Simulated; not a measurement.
What does this script print? It uses the DFT code, driven from Python.

`scan_br2ga.py`
```python
'''Stretching a bond of Br2Ga, the rest held rigid.'''

import dft as az
import numpy as np

BASIS_SET = 'def2-SVP'
LEVEL = 'mp2'


def main() -> None:
    geometry_ang = [
        ('Br', (1.4356, 1.3206, 0.9205)),
        ('Ga', (-0.481, 0.4034, -0.2166)),
        ('Br', (-0.9656, -1.7889, -0.7172)),
    ]
    molecule = az.Crystal.molecule()
    for symbol, xyz in geometry_ang:
        molecule = molecule.atom(symbol, xyz)

    symbols = [site.symbol for site in molecule.cartesian_sites]
    start = np.array([site.position_ang for site in molecule.cartesian_sites])
    axis = (start[2] - start[1]) / np.linalg.norm(start[2] - start[1])
    moving = [2]
    lengths, energies = [2.024, 2.116, 2.208, 2.3, 2.392, 2.484, 2.576, 2.714], []
    for length in lengths:
        xyz = start.copy()
        xyz[moving] += (length - np.linalg.norm(start[2] - start[1])) * axis
        point = az.Crystal.molecule()
        for symbol, place in zip(symbols, xyz):
            point = point.atom(symbol, place.tolist())
        model = (
            point.calculation()
            .basis(gaussian=BASIS_SET)
            .correlation(LEVEL)
            .spin('collinear', total=1)  # spin-polarised run
        )
        summary = model.run(threads=1).report
        energies.append(summary['free_energy_ev'])
        print(f'r = {length:6.3f} A  E = {energies[-1]:.5f} eV  <S^2> = {abs(summary["mean_field"]["state"]["spin_squared"]):.3f}')

    # quartic fit about the minimum
    fit = np.polynomial.Polynomial.fit(lengths, np.array(energies) - min(energies), 4).convert()
    roots = [r.real for r in fit.deriv().roots() if abs(r.imag) < 1e-9 and fit.deriv(2)(r.real) > 0]
    r_e = min(roots, key=lambda r: abs(r - lengths[int(np.argmin(energies))]))
    print(f'minimum of the fit at {r_e:.4f} A, force constant {fit.deriv(2)(r_e):.2f} eV/A^2')


if __name__ == '__main__':
    main()
```

Running `python scan_br2ga.py` prints:
```text
r =  2.024 A  E = -192327.93569 eV  <S^2> = 0.758
r =  2.116 A  E = -192328.38503 eV  <S^2> = 0.759
r =  2.208 A  E = -192328.60673 eV  <S^2> = 0.760
r =  2.300 A  E = -192328.67076 eV  <S^2> = 0.762
r =  2.392 A  E = -192328.62685 eV  <S^2> = 0.765
r =  2.484 A  E = -192328.51052 eV  <S^2> = 0.768
r =  2.576 A  E = -192328.34731 eV  <S^2> = 0.774
r =  2.714 A  E = -192328.05331 eV  <S^2> = 0.790
minimum of the fit at 2.3014 A, force constant 12.75 eV/A^2
```

Caveats:
- Total energies depend on the basis set; only differences at equal settings carry meaning.
- The rest of the molecule is held rigid at a force-field or estimated start geometry, and the basis set is modest; single-reference methods fail as a bond breaks.
- The species is open-shell (spin multiplicity 2).
- S² is that of the Hartree-Fock reference.
- Spin-orbit coupling of the heavy open-shell atom is left out.
- The whole script took 24 s on 1 thread of AMD EPYC 9R14 (Zen 4), on a shared host, peak memory 0.39 GiB.

(Lines on the test bed's own set-up are left out of the output.)
